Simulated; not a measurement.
**InSb: which structure wins at one pressure**

Aim: bring InSb in several structures (rocksalt, CsCl, zincblende, wurtzite, NiAs) to one pressure and rank them by enthalpy. The pressure is set by scaling the first phase. The runs shown use LAPW. Companion runs by PAW are cited.

Method: DFT, PBE, all-electron LAPW, scalar-relativistic.

## (1) The structure to begin with

It takes space group Fm-3m (No. 225, cubic). Conventional cell: a = 5.657 Å, b = 5.657 Å, c = 5.657 Å, α = 90.00°, β = 90.00°, γ = 90.00°. In (site symmetry m-3m) has 6 Sb at 2.83 Å as nearest neighbours. Around Sb (site symmetry m-3m) lie 6 In at 2.83 Å.

Coordinates:

```
In Sb
1.0
     0.00000    2.82874    2.82874
     2.82874    0.00000    2.82874
     2.82874    2.82874    0.00000
In Sb
1 1
Direct
  0.00000 0.00000 0.00000
  0.50000 0.50000 0.50000
```

Atoms are numbered in the order of the input: In1, Sb2.

## (2) Rocksalt relaxed under pressure, LAPW

input.yaml reads:

```yaml
crystal:
  lattice:
    - [0.0, 2.8287390829, 2.8287390829]
    - [2.8287390829, 0.0, 2.8287390829]
    - [2.8287390829, 2.8287390829, 0.0]
  atoms:
    - { symbol: In, position: [0.0, 0.0, 0.0] }
    - { symbol: Sb, position: [0.5, 0.5, 0.5] }
kpoints:
  mp_grid: { grid: [12, 12, 12] }
scf:
  occupations: { method: fermi_dirac, width: 0.05 }
hamiltonian:
  xc: pbe
  pseudopotentials: { kind: all_electron, lapw: { basis_error: 0.0005 } }
output:
  forces: true
  stress: true
  eigenvalues: true
relax:
  f_tol: 0.005
  max_steps: 12
  cell: { p_target: 22.0, stress_tol: 0.03 }
```

Started as:

```console
$ dft run input.yaml --threads 1 --pin off --max-ram 3584MiB --backend cpu --events-out ev --progress --plain --runs-dir out
```

What it wrote, shortened:

```text
[...]
LAPW: plane waves up to 8.721 Å⁻¹, error target 5.0e-4 eV per atom; small_component_spin mean_spin; In in spheres of 1.376 Å, 21 of its electrons in bands, Dirac shells []; Sb in spheres of 1.368 Å, 23 of its electrons in bands, Dirac shells []
[...]
Pseudopotentials: kind: all_electron
Pseudopotential: In, LAPW, valence charge 21, Koelling and Harmon's equation, gaussian nucleus
Pseudopotential: Sb, LAPW, valence charge 23, Koelling and Harmon's equation, gaussian nucleus
Functional definition: PBE
[...]
Crystal: 2 atoms, lattice volume = 45.270 Å³
Basis set: ecut = 289.7661302872 eV, 531 PW (Γ), exchange–correlation at level 2
Bands: 27, of which v1, the nominal top of the filled ones, is band 22 counted from 1 (21 counted from 0)
Symmetry: 48 space group operations
Space group: Fm-3m (ITA 225), of the structure as read, at distance tolerance 3.6e-5 Å
k-points: 72 of 1728
[...]
SCF iter   1: F=—  HF=-336413.517593 eV  |F-HF|=—  |Δ(HF+E_count)|=         —  Δρ=1.61e-2  dr2=1.53e-1  ethr=3.46e-4  ⟨swp⟩=3.0  Hψ=12676  notcnv=0
[...]
relax step   1: F+E_penalty+E_count = -336413.44124505 eV  Δ(F+E_penalty+E_count) = +0.000e0 eV  max|allowed force component| = 9.203e-30 eV/Å  Δτ_max = 0.0000 Å  P = +22.002 GPa  Ω = 45.270 Å³  (9 SCF iters, accepted)
[...]
relax step   2: F+E_penalty+E_count = -336413.44124506 eV  Δ(F+E_penalty+E_count) = -2.910e-9 eV  max|allowed force component| = 1.164e-29 eV/Å  Δτ_max = 0.0000 Å  P = +22.002 GPa  Ω = 45.270 Å³  stress off target by 1.73e-3 GPa  SCF on the basis re-selected at this cell (its energy is [...]
SCF converged after 2 iterations
Free energy (F): -336413.441245 eV
[...]
E sigma→0 (E₀):  -336413.436087 eV
Entropy (-TS):   -0.010316 eV (-5.158 meV/atom)
Fermi energy:    16.935738 eV
[...]
--- Forces (eV/Å), atoms counted from 1 ---
  atom   1  In     0.00000000    -0.00000000     0.00000000
  atom   2  Sb    -0.00000000     0.00000000     0.00000000
[...]
--- Stress (GPa, compression-positive) ---
       22.001732       0.000000      -0.000000
        0.000000      22.001732      -0.000000
       -0.000000      -0.000000      22.001732
  P = ⅓ Tr σ = 22.0017 GPa (220.017 kbar)
--- Band table (eV; the first three rows and the last of 72) ---
  k-point 0: bands = ["-127.1553", "-98.7426", "-80.1307", "-80.1307", "-80.1307", "-57.2302", "-57.2302", "-57.2302", "-12.0047", "-12.0047", "-11.9736", "-11.9736", "-11.9736", "2.0863", "2.0863", "2.1202", "2.1202", "2.1202", "4.1370", "16.8194", "16.8194", "16.8194", "18.5368", [...]
--- Relaxed structure (1 steps of the walk, 1 accepted, 1 SCFs on fresh bases) ---
  F+E_penalty+E_count = -336413.44124506 eV   max|allowed force component| = 1.164e-29 eV/Å   (the final SCF, on the basis selected at the relaxed cell)
  cell:  # Å, volume = 45.2698 Å³
    - [0.0, 2.8287390829, 2.8287390829]
    - [2.8287390829, 0.0, 2.8287390829]
    - [2.8287390829, 2.8287390829, 0.0]
  atoms:
    - { symbol: In, position: [0.0, 0.0, 0.0] }
    - { symbol: Sb, position: [0.5000000000000001, 0.5000000000000001, 0.5000000000000001] }
```

Wall time 38 s (1 thread of Intel Xeon Platinum 8259CL at 2.50GHz (Skylake/Cascade Lake), shared host); peak memory 0.55 GiB.

Step by step:

| step | energy from step 1 (eV/cell) | largest force component (eV/Å) | pressure (GPa) | volume (Å³) |
| --- | --- | --- | --- | --- |
| 1 | 0.0000 | 0.0000 | 22.00 | 45.27 |
| 2 | 0.0000 | 0.0000 | 22.00 | 45.27 |

Step 1 is the start. Step 2 repeats the geometry before on a plane-wave basis chosen anew for that cell, so the energy can jump there without any move; the table keeps such jumps.

| input's cell | before | after | change |
| --- | --- | --- | --- |
| a (Å) | 4.000 | 4.000 | -0.0 % |
| b (Å) | 4.000 | 4.000 | -0.0 % |
| c (Å) | 4.000 | 4.000 | -0.0 % |
| volume (Å³/atom) | 22.63 | 22.63 | -0.0 % |

This run gives: pressure 22.00 GPa; no gap.

## (3) CsCl relaxed under pressure, LAPW

Changes to input.yaml since step 2:

```diff
@@ -2,5 +2,5 @@
   lattice:
-    - [0.0, 2.8287390829, 2.8287390829]
-    - [2.8287390829, 0.0, 2.8287390829]
-    - [2.8287390829, 2.8287390829, 0.0]
+    - [3.4926251316, 0.0, 0.0]
+    - [0.0, 3.4926251316, 0.0]
+    - [0.0, 0.0, 3.4926251316]
   atoms:
```

Started as:

```console
$ dft run input.yaml --threads 1 --pin off --max-ram 3584MiB --backend cpu --events-out ev --progress --plain --runs-dir out
```

What it wrote, shortened:

```text
[...]
LAPW: plane waves up to 8.033 Å⁻¹, error target 5.0e-4 eV per atom; small_component_spin mean_spin; In in spheres of 1.474 Å, 21 of its electrons in bands, Dirac shells []; Sb in spheres of 1.460 Å, 23 of its electrons in bands, Dirac shells []
[...]
Pseudopotentials: kind: all_electron
Pseudopotential: In, LAPW, valence charge 21, Koelling and Harmon's equation, gaussian nucleus
Pseudopotential: Sb, LAPW, valence charge 23, Koelling and Harmon's equation, gaussian nucleus
Functional definition: PBE
[...]
Crystal: 2 atoms, lattice volume = 42.605 Å³
Basis set: ecut = 245.87825624821903 eV, 365 PW (Γ), exchange–correlation at level 2
Bands: 27, of which v1, the nominal top of the filled ones, is band 22 counted from 1 (21 counted from 0)
Symmetry: 48 space group operations
Space group: Pm-3m (ITA 221), of the structure as read, at distance tolerance 3.5e-5 Å
k-points: 84 of 1728
[...]
Entropy (-TS):   -0.009985 eV (-4.992 meV/atom)
Fermi energy:    18.406266 eV
[...]
--- Forces (eV/Å), atoms counted from 1 ---
  atom   1  In    -0.00000000     0.00000000     0.00000000
  atom   2  Sb    -0.00000000     0.00000000     0.00000000
[...]
--- Stress (GPa, compression-positive) ---
       22.006447      -0.000000       0.000000
       -0.000000      22.006447       0.000000
        0.000000       0.000000      22.006447
  P = ⅓ Tr σ = 22.0064 GPa (220.064 kbar)
--- Band table (eV; the first three rows and the last of 84) ---
[... band rows left out ...]
[...]
--- Relaxed structure (1 steps of the walk, 1 accepted, 1 SCFs on fresh bases) ---
  F+E_penalty+E_count = -336413.30015701 eV   max|allowed force component| = 2.087e-30 eV/Å   (the final SCF, on the basis selected at the relaxed cell)
  cell:  # Å, volume = 42.6045 Å³
    - [3.4926251316, 0.0, 0.0]
    - [0.0, 3.4926251316, 0.0]
    - [0.0, 0.0, 3.4926251316]
  atoms:
    - { symbol: In, position: [0.0, 0.0, 0.0] }
    - { symbol: Sb, position: [0.5000000000000001, 0.5000000000000001, 0.5000000000000001] }
```

Run time: 36 s. Hardware: 1 thread of Intel Xeon Platinum 8259CL at 2.50GHz (Skylake/Cascade Lake), shared host; peak memory 0.53 GiB.

The steps of the relaxation:

| step | energy from step 1 (eV/cell) | largest force component (eV/Å) | pressure (GPa) | volume (Å³) |
| --- | --- | --- | --- | --- |
| 1 | 0.0000 | 0.0000 | 22.01 | 42.60 |
| 2 | 0.0000 | 0.0000 | 22.01 | 42.60 |

Step 1 is the start. Step 2 repeats the geometry before on a plane-wave basis chosen anew for that cell, so the energy can jump there without any move; the table keeps such jumps.

| input's cell | before | after | change |
| --- | --- | --- | --- |
| a (Å) | 3.493 | 3.493 | -0.0 % |
| b (Å) | 3.493 | 3.493 | -0.0 % |
| c (Å) | 3.493 | 3.493 | -0.0 % |
| volume (Å³/atom) | 21.30 | 21.30 | -0.0 % |

This run gives: pressure 22.01 GPa; no gap.

## (4) Zincblende relaxed under pressure, LAPW

Changes to input.yaml since step 3:

```diff
@@ -2,8 +2,8 @@
   lattice:
-    - [3.4926251316, 0.0, 0.0]
-    - [0.0, 3.4926251316, 0.0]
-    - [0.0, 0.0, 3.4926251316]
+    - [0.0, 3.007252413, 3.007252413]
+    - [3.007252413, 0.0, 3.007252413]
+    - [3.007252413, 3.007252413, 0.0]
   atoms:
     - { symbol: In, position: [0.0, 0.0, 0.0] }
-    - { symbol: Sb, position: [0.5, 0.5, 0.5] }
+    - { symbol: Sb, position: [0.25, 0.25, 0.25] }
 kpoints:
```

Started as:

```console
$ dft run input.yaml --threads 1 --pin off --max-ram 3584MiB --backend cpu --events-out ev --progress --plain --runs-dir out
```

What it wrote, shortened:

```text
[...]
LAPW: plane waves up to 9.622 Å⁻¹, error target 5.0e-4 eV per atom; small_component_spin mean_spin; In in spheres of 1.264 Å, 31 of its electrons in bands, Dirac shells []; Sb in spheres of 1.262 Å, 23 of its electrons in bands, Dirac shells []
[...]
Pseudopotentials: kind: all_electron
Pseudopotential: In, LAPW, valence charge 31, Koelling and Harmon's equation, gaussian nucleus
Pseudopotential: Sb, LAPW, valence charge 23, Koelling and Harmon's equation, gaussian nucleus
Functional definition: PBE
[...]
Crystal: 2 atoms, lattice volume = 54.393 Å³
Basis set: ecut = 352.7670060691178 eV, 869 PW (Γ), exchange–correlation at level 2
Bands: 33, of which v1, the nominal top of the filled ones, is band 27 counted from 1 (26 counted from 0)
Symmetry: 24 space group operations
Space group: F-43m (ITA 216), of the structure as read, at distance tolerance 3.8e-5 Å
[...]
Entropy (-TS):   -0.000002 eV (-0.001 meV/atom)
Fermi energy:    14.093988 eV
[...]
--- Forces (eV/Å), atoms counted from 1 ---
  atom   1  In    -0.00000000     0.00000000    -0.00000000
  atom   2  Sb     0.00000000    -0.00000000     0.00000000
[...]
--- Stress (GPa, compression-positive) ---
       21.998589      -0.000000      -0.000000
       -0.000000      21.998589       0.000000
       -0.000000       0.000000      21.998589
  P = ⅓ Tr σ = 21.9986 GPa (219.986 kbar)
--- Band table (eV; the first three rows and the last of 72) ---
[...]
--- Relaxed structure (1 steps of the walk, 1 accepted, 1 SCFs on fresh bases) ---
  F+E_penalty+E_count = -336413.45335974 eV   max|allowed force component| = 2.255e-17 eV/Å   (the final SCF, on the basis selected at the relaxed cell)
  cell:  # Å, volume = 54.3926 Å³
    - [0.0, 3.007252413, 3.007252413]
    - [3.007252413, 0.0, 3.007252413]
    - [3.007252413, 3.007252413, 0.0]
  atoms:
    - { symbol: In, position: [0.0, 0.0, 0.0] }
    - { symbol: Sb, position: [0.24999999999999997, 0.24999999999999997, 0.24999999999999997] }
```

It took 86 s on 1 thread of Intel Xeon Platinum 8259CL at 2.50GHz (Skylake/Cascade Lake), shared host; peak memory 0.57 GiB.

The steps of the relaxation:

| step | energy from step 1 (eV/cell) | largest force component (eV/Å) | pressure (GPa) | volume (Å³) |
| --- | --- | --- | --- | --- |
| 1 | 0.0000 | 0.0000 | 22.00 | 54.39 |
| 2 | 0.0000 | 0.0000 | 22.00 | 54.39 |

Step 1 is the start. Step 2 repeats the geometry before on a plane-wave basis chosen anew for that cell, so the energy can jump there without any move; the table keeps such jumps.

| input's cell | before | after | change |
| --- | --- | --- | --- |
| a (Å) | 4.253 | 4.253 | +0.0 % |
| b (Å) | 4.253 | 4.253 | +0.0 % |
| c (Å) | 4.253 | 4.253 | +0.0 % |
| volume (Å³/atom) | 27.20 | 27.20 | +0.0 % |

This run gives: pressure 22.00 GPa; gap on the k mesh 0.82 eV.

## (5) Wurtzite at the cell that PAW relaxed, LAPW

input.yaml reads:

```yaml
crystal:
  lattice:
    - [4.2157386844, 0.0, 0.0]
    - [-2.1078693422, 3.6509367964, 0.0]
    - [0.0, 0.0, 7.0554477589]
  atoms:
    - { symbol: In, position: [0.3333333333, 0.6666666667, 0.003544777] }
    - { symbol: In, position: [0.6666666667, 0.3333333333, 0.503544777] }
    - { symbol: Sb, position: [0.3333333333, 0.6666666667, 0.372455223] }
    - { symbol: Sb, position: [0.6666666667, 0.3333333333, 0.872455223] }
kpoints:
  mp_grid: { grid: [9, 9, 5] }
scf:
  occupations: { method: fermi_dirac, width: 0.05 }
hamiltonian:
  xc: pbe
  pseudopotentials: { kind: all_electron, lapw: { basis_error: 0.0005 } }
output:
  forces: true
  stress: true
  eigenvalues: true
  populations: true
```

Started as:

```console
$ dft run input.yaml --threads 1 --pin off --max-ram 3584MiB --backend cpu --events-out ev --progress --plain --runs-dir out
```

What it wrote, shortened:

```text
In: projections on atomic orbitals take those of the free atom 1s2 2s2 2p6 3s2 3p6 3d10 4s2 4p6 4d10 5s2 5p1, of charge +0.00 (hamiltonian.pseudopotentials.projection_atoms)
Sb: projections on atomic orbitals take those of the free atom 1s2 2s2 2p6 3s2 3p6 3d10 4s2 4p6 4d10 5s2 5p3, of charge +0.00 (hamiltonian.pseudopotentials.projection_atoms)
LAPW: plane waves up to 9.290 Å⁻¹, error target 5.0e-4 eV per atom; small_component_spin mean_spin; In in spheres of 1.303 Å, 31 of its electrons in bands, Dirac shells []; Sb in spheres of 1.299 Å, 23 of its electrons in bands, Dirac shells []
[...]
Pseudopotentials: kind: all_electron
Pseudopotential: In, LAPW, valence charge 31, Koelling and Harmon's equation, gaussian nucleus
Pseudopotential: Sb, LAPW, valence charge 23, Koelling and Harmon's equation, gaussian nucleus
Functional definition: PBE
[...]
SCF converged after 9 iterations
Free energy (F): -672826.851645 eV
[...]
E sigma→0 (E₀):  -672826.851630 eV
Entropy (-TS):   -0.000031 eV (-0.008 meV/atom)
Fermi energy:    14.171861 eV
[...]
--- Forces (eV/Å), atoms counted from 1 ---
  atom   1  In    -0.00000000     0.00000000     0.00127625
  atom   2  In     0.00000000    -0.00000000     0.00127625
  atom   3  Sb     0.00000000     0.00000000    -0.00125803
  atom   4  Sb     0.00000000    -0.00000000    -0.00125803
[...]
--- Stress (GPa, compression-positive) ---
       22.000091      -0.000000      -0.000000
       -0.000000      22.000091       0.000000
       -0.000000       0.000000      22.008591
  P = ⅓ Tr σ = 22.0029 GPa (220.029 kbar)
--- Band table (eV; the first three rows and the last of 36) ---
[...]
--- Löwdin populations: 4 sites ---
  site symbol       q [e]
     0     In     49.0659
     1     In     49.0659
     2     Sb     50.8916
     3     Sb     50.8916
  spilling = 0.000425 (of n_electrons = 200.000000)
```

Wall time 2.3 min (1 thread of Intel Xeon Platinum 8259CL at 2.50GHz (Skylake/Cascade Lake), shared host); peak memory 0.76 GiB.

Result: pressure 22.00 GPa; gap on the k mesh 0.65 eV (an odd mesh misses the zone boundary).

## (6) NiAs at the cell that PAW relaxed, LAPW

input.yaml reads:

```yaml
crystal:
  lattice:
    - [3.7087886716, 0.0, 0.0]
    - [-1.8543943358, 3.2119052068, 0.0]
    - [0.0, 0.0, 7.537036522]
  atoms:
    - { symbol: In, position: [0.0, 0.0, 0.0] }
    - { symbol: In, position: [0.0, 0.0, 0.5] }
    - { symbol: Sb, position: [0.3333333333, 0.6666666667, 0.25] }
    - { symbol: Sb, position: [0.6666666667, 0.3333333333, 0.75] }
kpoints:
  mp_grid: { grid: [9, 9, 5] }
scf:
  occupations: { method: fermi_dirac, width: 0.05 }
hamiltonian:
  xc: pbe
  pseudopotentials: { kind: all_electron, lapw: { basis_error: 0.0005 } }
output:
  forces: true
  stress: true
  eigenvalues: true
  populations: true
```

Started as:

```console
$ dft run input.yaml --threads 1 --pin off --max-ram 3584MiB --backend cpu --events-out ev --progress --plain --runs-dir out
```

What it wrote, shortened:

```text
In: projections on atomic orbitals take those of the free atom 1s2 2s2 2p6 3s2 3p6 3d10 4s2 4p6 4d10 5s2 5p1, of charge +0.00 (hamiltonian.pseudopotentials.projection_atoms)
Sb: projections on atomic orbitals take those of the free atom 1s2 2s2 2p6 3s2 3p6 3d10 4s2 4p6 4d10 5s2 5p3, of charge +0.00 (hamiltonian.pseudopotentials.projection_atoms)
LAPW: plane waves up to 8.319 Å⁻¹, error target 5.0e-4 eV per atom; small_component_spin mean_spin; In in spheres of 1.432 Å, 21 of its electrons in bands, Dirac shells []; Sb in spheres of 1.420 Å, 23 of its electrons in bands, Dirac shells []
[...]
Pseudopotentials: kind: all_electron
Pseudopotential: In, LAPW, valence charge 21, Koelling and Harmon's equation, gaussian nucleus
Pseudopotential: Sb, LAPW, valence charge 23, Koelling and Harmon's equation, gaussian nucleus
Functional definition: PBE
[...]
SCF converged after 9 iterations
Free energy (F): -672826.631277 eV
[...]
E sigma→0 (E₀):  -672826.623747 eV
Entropy (-TS):   -0.015061 eV (-3.765 meV/atom)
Fermi energy:    17.200427 eV
[...]
--- Forces (eV/Å), atoms counted from 1 ---
  atom   1  In    -0.00000000     0.00000000    -0.00000000
  atom   2  In     0.00000000     0.00000000     0.00000000
  atom   3  Sb    -0.00000000     0.00000000     0.00000000
  atom   4  Sb    -0.00000000     0.00000000     0.00000000
[...]
--- Stress (GPa, compression-positive) ---
       21.998915       0.000000       0.000000
        0.000000      21.998915       0.000000
        0.000000       0.000000      22.004062
  P = ⅓ Tr σ = 22.0006 GPa (220.006 kbar)
--- Band table (eV; the first three rows and the last of 36) ---
[...]
--- Löwdin populations: 4 sites ---
  site symbol       q [e]
     0     In     49.1531
     1     In     49.1531
     2     Sb     50.7905
     3     Sb     50.7905
  spilling = 0.000564 (of n_electrons = 200.000000)
```

Wall time 46 s (1 thread of Intel Xeon Platinum 8259CL at 2.50GHz (Skylake/Cascade Lake), shared host); peak memory 0.64 GiB.

This run gives: pressure 22.00 GPa; no gap.

## (7) All runs together

The PAW rows are taken from companion runs at the same settings.

Enthalpy per atom, H = F + pV at p = 22 GPa, from each method's lowest phase:

| method | start | space group, start → end | volume (Å³/atom) | pressure (GPa) | enthalpy (meV/atom) |
| --- | --- | --- | --- | --- | --- |
| LAPW | rocksalt | Fm-3m → Fm-3m | 22.635 | 22.0 | 112.4 |
| LAPW | CsCl | Pm-3m → Pm-3m | 21.302 | 22.0 | 0.0 |
| LAPW | zincblende | F-43m → F-43m | 27.196 | 22.0 | 732.7 |
| LAPW, at PAW's cell | wurtzite | P6_3mc | 27.148 | 22.0 | 739.9 |
| LAPW, at PAW's cell | NiAs | P6_3/mmc | 22.446 | 22.0 | 149.3 |
| PAW | rocksalt | Fm-3m → Fm-3m | 22.635 | 22.0 | 112.2 |
| PAW | CsCl | Pm-3m → Pm-3m | 21.302 | 22.0 | 0.0 |
| PAW | zincblende | F-43m → F-43m | 27.196 | 22.0 | 732.3 |
| PAW | wurtzite | P6_3mc → P6_3mc | 27.148 | 22.0 | 739.5 |
| PAW | NiAs | P6_3/mmc → P6_3/mmc | 22.446 | 22.0 | 149.1 |

## (8) Outcome

| quantity | value |
| --- | --- |
| pressure | 22 GPa |
| lowest (LAPW) | CsCl, 112.4 meV/atom under rocksalt |
| lowest (PAW) | CsCl, 112.2 meV/atom under rocksalt |

**Reading.** By LAPW the order is CsCl < rocksalt < NiAs < zincblende < wurtzite. By PAW the order is CsCl < rocksalt < NiAs < zincblende < wurtzite. The methods agree on the lowest phase. Only these structures were tried, with electrons smeared by 0.05 eV and without vibrations, so the true ground state may be another. The k meshes differ between phases and weren't tested, which can move differences by some meV. Spin-orbit coupling is left out, though the cell holds Sb; in elements this heavy it can shift bands and gaps by tenths of an eV.
